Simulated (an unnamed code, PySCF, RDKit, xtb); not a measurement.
# C2H6FNZn: which of the isomers drawn lies lowest?, part 2 of 2

Which of a sample of isomers of C2H6FNZn is the most stable in the gas at 298.15 K, and what are its properties? The sample is small against all isomers, and the most stable one of this formula need not be in it. One structure proposed beforehand is put among the starts (marked given), to see whether the search confirms or beats it.

xtb, the unnamed code and PySCF; isolated molecules.

## 11. Free energies and the winner

Energies in kcal/mol from c778a; G adds the thermal terms to the CCSD(T)/def2-SVP + MP2/def2-TZVPP - MP2/def2-SVP energy. The columns left of the relaxed level are at the tight-binding geometries.

| label | SMILES | spin | GFN2-xTB | HF/STO-3G | r2SCAN-D4/def2-SVP | PBE0-D4/def2-SVP | HF/def2-SVP | MP2/def2-SVP | CCSD(T)/def2-SVP + MP2/def2-TZVPP - MP2/def2-SVP | G | share at equilibrium | T1 |
| --- | --- | --- | --- | --- | --- | --- | --- | --- | --- | --- | --- | --- |
| c778a | C[N](C)[Zn][F] | singlet | 0.0 | 0.0 | 0.0 | 0.0 | 0.0 | 0.0 | 0.0 | 0.0 | 100.0 % | 0.014 |

Lowest found: c778a, `C[N](C)[Zn][F]`, a singlet. Bond lengths: C1–N4 1.436 Å, C2–N4 1.436 Å, F3–Zn5 1.738 Å, N4–Zn5 1.805 Å, C1–H6 1.113 Å, C1–H7 1.110 Å, C1–H8 1.102 Å, C2–H9 1.113 Å, C2–H10 1.102 Å, C2–H11 1.110 Å. Some angles: C1–N4–C2 113.4°, C1–N4–Zn5 121.8°, C2–N4–Zn5 121.8°, F3–Zn5–N4 176.4°, N4–C1–H6 113.6°, N4–C1–H7 111.2°, N4–C1–H8 111.6°, N4–C2–H9 113.6°, N4–C2–H10 111.6°, N4–C2–H11 111.2°.

```xyz
11

C    -1.1557   -0.5348    0.3726
C     1.2331   -0.5012    0.1305
F    -0.2106    3.3397   -1.6521
N    -0.0191    0.1008   -0.2337
Zn   -0.1113    1.7734   -0.9049
H    -1.1517   -0.4894    1.4843
H    -1.2050   -1.6109    0.1044
H    -2.1018   -0.0821    0.0338
H     1.4512   -0.4524    1.2206
H     2.0790   -0.0236   -0.3902
H     1.2572   -1.5765   -0.1447
```

## 12. Density, orbitals and dipole (PBE0/def2-TZVPD)

Contents of input.yaml:

```yaml
crystal:
  periodic: [false, false, false]
  atoms:
    - {symbol: C, position_ang: [-1.155696, -0.534775, 0.372581]}
    - {symbol: C, position_ang: [1.233146, -0.501213, 0.130522]}
    - {symbol: F, position_ang: [-0.210610, 3.339745, -1.652085]}
    - {symbol: N, position_ang: [-0.019123, 0.100806, -0.233695]}
    - {symbol: Zn, position_ang: [-0.111334, 1.773420, -0.904879]}
    - {symbol: H, position_ang: [-1.151650, -0.489395, 1.484345]}
    - {symbol: H, position_ang: [-1.204955, -1.610946, 0.104396]}
    - {symbol: H, position_ang: [-2.101769, -0.082084, 0.033842]}
    - {symbol: H, position_ang: [1.451171, -0.452375, 1.220555]}
    - {symbol: H, position_ang: [2.078989, -0.023627, -0.390205]}
    - {symbol: H, position_ang: [1.257230, -1.576457, -0.144679]}
basis:
  gaussian: {orbitals: def2-TZVPD}
magnetization: {spin_polarized: false, initial_magnetization: 0}
hamiltonian: {xc: {name: PBE0}}
output: {forces: true, orbitals: {seedname: orbitals}}
```

Command:

```console
$ dft run input.yaml --threads 2 --pin off --max-ram 5220MiB --events-out events.jsonl --progress --plain --runs-dir runs
```

What it wrote, shortened:

```text
Warning: RAYON_NUM_THREADS=2 ignored (pool sized by the plan → 2); use --threads N
Functional definition: PBE0
  name "PBE0"
[...]
1567 factors; their error is unknown
[...]
mean field -54788.03499778 eV, -2013.4231495045 hartree, gradient 3.7e-5 eV, S^2 0.000000; 0 other end points of the search recorded, 0 dependent functions left out
[...]
reference -54788.03504057 eV, -2013.4231510770 hartree; 32, 32 occupied and 224, 224 virtual orbitals, 1567 factors
Total energy: -54788.03504057 eV, -2013.4231510770 hartree
Atom 0 at    -1.155696    -0.534775     0.372581 Å, force    -0.367097    -0.234086     0.207815 eV/Å
Atom 1 at     1.233146    -0.501213     0.130522 Å, force     0.407486    -0.222050     0.128831 eV/Å
Atom 2 at    -0.210610     3.339745    -1.652085 Å, force    -0.008634     0.154967    -0.066225 eV/Å
Atom 3 at    -0.019123     0.100806    -0.233695 Å, force    -0.009543     0.162163    -0.063376 eV/Å
Atom 4 at    -0.111334     1.773420    -0.904879 Å, force     0.012073    -0.244668     0.085095 eV/Å
Atom 5 at    -1.151650    -0.489395     1.484345 Å, force     0.046370     0.019386    -0.299329 eV/Å
Atom 6 at    -1.204955    -1.610946     0.104396 Å, force     0.057533     0.280586     0.033154 eV/Å
Atom 7 at    -2.101769    -0.082084     0.033842 Å, force     0.259924    -0.102453     0.081520 eV/Å
Atom 8 at     1.451171    -0.452375     1.220555 Å, force    -0.106247     0.016899    -0.283763 eV/Å
Atom 9 at     2.078989    -0.023627    -0.390205 Å, force    -0.234905    -0.109589     0.131649 eV/Å
Atom 10 at     1.257230    -1.576457    -0.144679 Å, force    -0.056961     0.278846     0.044628 eV/Å
Dipole moment:     0.032630    -0.421222     0.258169 e Å
```

It took 8.7 s on 2 threads of Intel Xeon Platinum 8488C (Sapphire Rapids), shared host; peak memory 0.84 GiB.

## 13. Electronic excitations (TD-CAM-B3LYP/def2-SVPD)

An in-house driver calls PySCF's response routines at TD-CAM-B3LYP/def2-SVPD; it has no typed input.

What it wrote:

```text
coarse grid: 43056 points
cycle   1  E = -2013.3253583120  dE = -3.996e-02  |g| = 8.496e-01  |ddm| = 4.147e+00
cycle   2  E = -2013.1766079170  dE =  1.488e-01  |g| = 1.343e+00  |ddm| = 2.261e+00
cycle   3  E = -2013.4461490434  dE = -2.695e-01  |g| = 9.222e-02  |ddm| = 1.184e+00
cycle   4  E = -2013.4471837539  dE = -1.035e-03  |g| = 5.871e-02  |ddm| = 1.562e-01
cycle   5  E = -2013.4477661469  dE = -5.824e-04  |g| = 6.371e-03  |ddm| = 5.644e-02
cycle   6  E = -2013.4477827804  dE = -1.663e-05  |g| = 3.910e-03  |ddm| = 1.819e-02
cycle   7  E = -2013.4477873649  dE = -4.584e-06  |g| = 1.347e-03  |ddm| = 7.026e-03
final grid: 90288 points
cycle   8  E = -2013.4477512266  dE = -2.954e-07  |g| = 1.595e-03  |ddm| = 4.292e-03
cycle   9  E = -2013.4477507771  dE =  4.495e-07  |g| = 2.264e-03  |ddm| = 3.674e-03
cycle  10  E = -2013.4477518244  dE = -1.047e-06  |g| = 1.223e-04  |ddm| = 2.164e-03
cycle  11  E = -2013.4477518310  dE = -6.687e-09  |g| = 8.698e-05  |ddm| = 2.437e-04
cycle  12  E = -2013.4477518346  dE = -3.562e-09  |g| = 1.600e-05  |ddm| = 2.729e-04
cycle  13  E = -2013.4477518347  dE = -1.041e-10  |g| = 3.852e-06  |ddm| = 4.587e-05
converged SCF energy = -2013.4477518347

Static polarisability (au): isotropic 56.025, principal 46.370 53.365 68.340

Singlet excitations
state   eV       nm        f      main configurations
  1   4.0041    309.6   0.01520   H->L 0.96
  2   4.9533    250.3   0.00116   H->L+1 0.97
  3   5.4812    226.2   0.06024   H->L+2 0.95
  4   6.1050    203.1   0.03182   H->L+3 0.95
  5   7.3023    169.8   0.00175   H->L+4 0.98
  6   7.3455    168.8   0.14629   H-1->L 0.84
  7   7.4698    166.0   0.02553   H->L+5 0.55, H->L+6 0.34
  8   7.6743    161.6   0.01716   H-2->L 0.94

Triplet excitations (Tamm-Dancoff, eV): 3.6121 4.8910 4.9255
```

The roots found:

| excited state | energy (eV) | strength |
| --- | --- | --- |
| 1 | 4.004 | 0.0152 |
| 2 | 4.953 | 0.0012 |
| 3 | 5.481 | 0.0602 |
| 4 | 6.105 | 0.0318 |
| 5 | 7.302 | 0.0018 |
| 6 | 7.346 | 0.1463 |
| 7 | 7.470 | 0.0255 |
| 8 | 7.674 | 0.0172 |

## 14. NMR shieldings (GIAO PBE0/pcSseg-1)

An in-house driver calls PySCF's response routines at GIAO PBE0/pcSseg-1; it has no typed input.

What it wrote:

```text
coarse grid: 43056 points
cycle   1  E = -2012.9296583194  dE = -7.471e-02  |g| = 1.242e+00  |ddm| = 3.032e+00
cycle   2  E = -2012.4946891096  dE =  4.350e-01  |g| = 2.407e+00  |ddm| = 1.884e+00
cycle   3  E = -2013.1020902270  dE = -6.074e-01  |g| = 8.396e-02  |ddm| = 1.224e+00
cycle   4  E = -2013.1018360788  dE =  2.541e-04  |g| = 9.909e-02  |ddm| = 1.406e-01
cycle   5  E = -2013.1037546124  dE = -1.919e-03  |g| = 1.226e-02  |ddm| = 6.970e-02
cycle   6  E = -2013.1037817029  dE = -2.709e-05  |g| = 4.665e-03  |ddm| = 9.447e-03
cycle   7  E = -2013.1037855258  dE = -3.823e-06  |g| = 5.608e-04  |ddm| = 2.693e-03
final grid: 90288 points
cycle   8  E = -2013.1037861542  dE = -2.933e-08  |g| = 5.741e-04  |ddm| = 1.042e-03
cycle   9  E = -2013.1037860655  dE =  8.869e-08  |g| = 8.520e-04  |ddm| = 1.170e-03
cycle  10  E = -2013.1037862287  dE = -1.632e-07  |g| = 1.285e-04  |ddm| = 7.221e-04
cycle  11  E = -2013.1037862309  dE = -2.169e-09  |g| = 3.055e-05  |ddm| = 7.037e-05
cycle  12  E = -2013.1037862309  dE = -6.594e-11  |g| = 7.685e-06  |ddm| = 1.567e-05
converged SCF energy = -2013.1037862309

GIAO shielding tensors (ppm)
atom      isotropic    diamagn.    paramagn.     s11        s22        s33       span
  0 C      138.363     242.069    -103.706    113.302    118.346    183.441     70.139
  1 C      138.366     242.041    -103.674    113.304    118.350    183.445     70.141
  2 F      432.496     468.981     -36.485    405.512    409.777    482.199     76.687
  3 N      254.744     320.687     -65.943    211.373    252.482    300.378     89.005
  4 Zn    1672.487    2522.977    -850.490   1244.779   1356.090   2416.593   1171.814
  5 H       28.450      28.318       0.132     23.420     26.318     35.612     12.192
  6 H       28.628      28.310       0.318     23.892     26.236     35.757     11.866
  7 H       28.374      28.763      -0.389     23.046     26.643     35.432     12.387
  8 H       28.450      28.304       0.146     23.418     26.319     35.612     12.194
  9 H       28.374      28.745      -0.371     23.047     26.642     35.433     12.386
 10 H       28.629      28.297       0.332     23.893     26.237     35.758     11.865
```

Isotropic shieldings, averaged over atoms that the bond graph makes equivalent (absolute, not shifts):

| atoms | shielding (ppm) |
| --- | --- |
| C1, C2 | 138.4 |
| F3 | 432.5 |
| N4 | 254.7 |
| Zn5 | 1672.5 |
| H6, H7, H8, H9, H10, H11 | 28.48 |

## 15. The cation at the same geometry (PBE0/def2-TZVPD)

input.yaml, as its differences from that of step 12:

```diff
@@ -6,3 +6,3 @@
     - {symbol: F, position_ang: [-0.210610, 3.339745, -1.652085]}
-    - {symbol: N, position_ang: [-0.019123, 0.100806, -0.233695]}
+    - {symbol: "N", position_ang: [-0.019123, 0.100806, -0.233695]}
     - {symbol: Zn, position_ang: [-0.111334, 1.773420, -0.904879]}
@@ -15,5 +15,9 @@
 basis:
-  gaussian: {orbitals: def2-TZVPD}
-magnetization: {spin_polarized: false, initial_magnetization: 0}
-hamiltonian: {xc: {name: PBE0}}
-output: {forces: true, orbitals: {seedname: orbitals}}
+  gaussian:
+    orbitals: def2-TZVPD
+total_charge: 1
+magnetization:
+  spin_polarized: true
+  initial_magnetization: 1
+hamiltonian:
+  xc: pbe0
```

Command:

```console
$ dft run input.yaml --threads 2 --pin off --max-ram 5220MiB --events-out events.jsonl --progress --plain --runs-dir runs
```

What it wrote:

```text
Warning: RAYON_NUM_THREADS=2 ignored (pool sized by the plan → 2); use --threads N
Functional definition: PBE0
  name "PBE0"
  parameter a = 0.25
  parameter kappa = 0.804
  parameter beta = 0.06672455060314922
  exchange = (1 - a)*pbe_x(kappa = kappa, mu = beta*pi^2/3) + a*exact_x
  correlation = pbe_c(beta = beta)
1567 factors; their error is unknown
mean field evaluation 1: about -54750.8384 eV, gradient 9.3e1 eV
mean field evaluation 2: about -54661.0943 eV, gradient 2.0e2 eV
mean field evaluation 4: about -54776.3324 eV, gradient 3.3e1 eV
mean field evaluation 8: about -54779.8372 eV, gradient 4.3e-1 eV
mean field evaluation 16: about -54779.9272 eV, gradient 3.9e-3 eV
mean field -54779.92724412 eV, -2013.1251950531 hartree, gradient 5.3e-5 eV, S^2 0.755744; 0 other end points of the search recorded, 0 dependent functions left out
reference -54779.92728550 eV, -2013.1251965736 hartree; 32, 31 occupied and 224, 225 virtual orbitals, 1567 factors
Total energy: -54779.92728550 eV, -2013.1251965736 hartree
```

Wall time 12 s (2 threads of Intel Xeon Platinum 8488C (Sapphire Rapids), shared host); peak memory 1 GiB.

Difference from the parent: 8.11 eV.

## 16. The anion at the same geometry (PBE0/def2-TZVPD)

input.yaml, as its differences from that of step 15:

```diff
@@ -17,3 +17,3 @@
     orbitals: def2-TZVPD
-total_charge: 1
+total_charge: -1
 magnetization:
@@ -23 +23,3 @@
   xc: pbe0
+scf:
+  lower_state_search: off
```

Command:

```console
$ dft run input.yaml --threads 2 --pin off --max-ram 5220MiB --events-out events.jsonl --progress --plain --runs-dir runs
```

What it wrote, shortened:

```text
Warning: RAYON_NUM_THREADS=2 ignored (pool sized by the plan → 2); use --threads N
Functional definition: PBE0
  name "PBE0"
[...]
1567 factors; their error is unknown
[...]
mean field -54787.64430349 eV, -2013.4087917541 hartree, gradient 8.7e-6 eV, S^2 0.750897; 0 other end points of the search recorded, 0 dependent functions left out
reference -54787.64438626 eV, -2013.4087947959 hartree; 33, 32 occupied and 223, 224 virtual orbitals, 1567 factors
Total energy: -54787.64438626 eV, -2013.4087947959 hartree
Checks for a lower state left out: stability, starts, cluster_reference, orbital_swaps, neighbouring_geometries, increment
```

Run time: 11 s. Hardware: 2 threads of Intel Xeon Platinum 8488C (Sapphire Rapids), shared host; peak memory 0.92 GiB.

Parent less the species with the added electron: -0.39 eV. The extra electron isn't bound at this geometry, so the number measures the basis, not the molecule.

## 17. The triplet at the same geometry (PBE0/def2-TZVPD)

input.yaml, as its differences from that of step 16:

```diff
@@ -15,11 +15,4 @@
 basis:
-  gaussian:
-    orbitals: def2-TZVPD
-total_charge: -1
-magnetization:
-  spin_polarized: true
-  initial_magnetization: 1
-hamiltonian:
-  xc: pbe0
-scf:
-  lower_state_search: off
+  gaussian: {orbitals: def2-TZVPD}
+magnetization: {spin_polarized: true, initial_magnetization: 2}
+hamiltonian: {xc: {name: PBE0}}
```

Command:

```console
$ dft run input.yaml --threads 2 --pin off --max-ram 5220MiB --events-out events.jsonl --progress --plain --runs-dir runs
```

What it wrote:

```text
Warning: RAYON_NUM_THREADS=2 ignored (pool sized by the plan → 2); use --threads N
Functional definition: PBE0
  name "PBE0"
  parameter a = 0.25
  parameter kappa = 0.804
  parameter beta = 0.06672455060314922
  exchange = (1 - a)*pbe_x(kappa = kappa, mu = beta*pi^2/3) + a*exact_x
  correlation = pbe_c(beta = beta)
1567 factors; their error is unknown
mean field evaluation 1: about -54773.3306 eV, gradient 5.7e1 eV
mean field evaluation 2: about -54752.1832 eV, gradient 1.1e2 eV
mean field evaluation 4: about -54784.2177 eV, gradient 8.0e0 eV
mean field evaluation 8: about -54784.4206 eV, gradient 1.6e-1 eV
mean field evaluation 16: about -54784.5111 eV, gradient 4.4e-3 eV
mean field -54784.51107852 eV, -2013.2936478604 hartree, gradient 6.1e-5 eV, S^2 2.006138; 2 other end points of the search recorded, 0 dependent functions left out
reference -54784.51113206 eV, -2013.2936498277 hartree; 33, 31 occupied and 223, 225 virtual orbitals, 1567 factors
Total energy: -54784.51113206 eV, -2013.2936498277 hartree
```

Run time: 14 s. Hardware: 2 threads of Intel Xeon Platinum 8488C (Sapphire Rapids), shared host; peak memory 1 GiB.

It lies 3.52 eV above the singlet.

## 18. What came out

This closing draws on all 2 parts.

| quantity | value |
| --- | --- |
| lowest structure found | C[N](C)[Zn][F], singlet |
| funnel | 7 starts, 5 minima at GFN2-xTB, 6 screening runs, 3 relaxed, 1 ranked |
| dipole moment (PBE0/def2-TZVPD) | 2.38 D |
| HOMO energy (PBE0/def2-TZVPD) | -6.16 eV |
| LUMO energy (PBE0/def2-TZVPD) | -1.03 eV |
| HOMO–LUMO gap (PBE0/def2-TZVPD) | 5.13 eV |
| lowest excitation (TD-CAM-B3LYP/def2-SVPD) | 4.00 eV (f = 0.015) |
| strongest of the states computed, same level | 7.35 eV (f = 0.146) |
| lowest triplet excitation, same level, Tamm-Dancoff | 3.61 eV |
| vertical ionisation energy | 8.11 eV |
| vertical electron affinity | -0.39 eV (unbound: the value depends on the basis) |
| vertical triplet less singlet | +3.52 eV |

The search ends on `C[N](C)[Zn][F]`. Only this structure reached the final ranking, so no rival was compared at the last level. The structure proposed beforehand is the winner. Lowest found is not proven lowest: the search is finite, and each finalist counts with one conformer. Only 1 drawn pattern was tried, so whole families of isomers are missing, and the result ranks this sample alone.
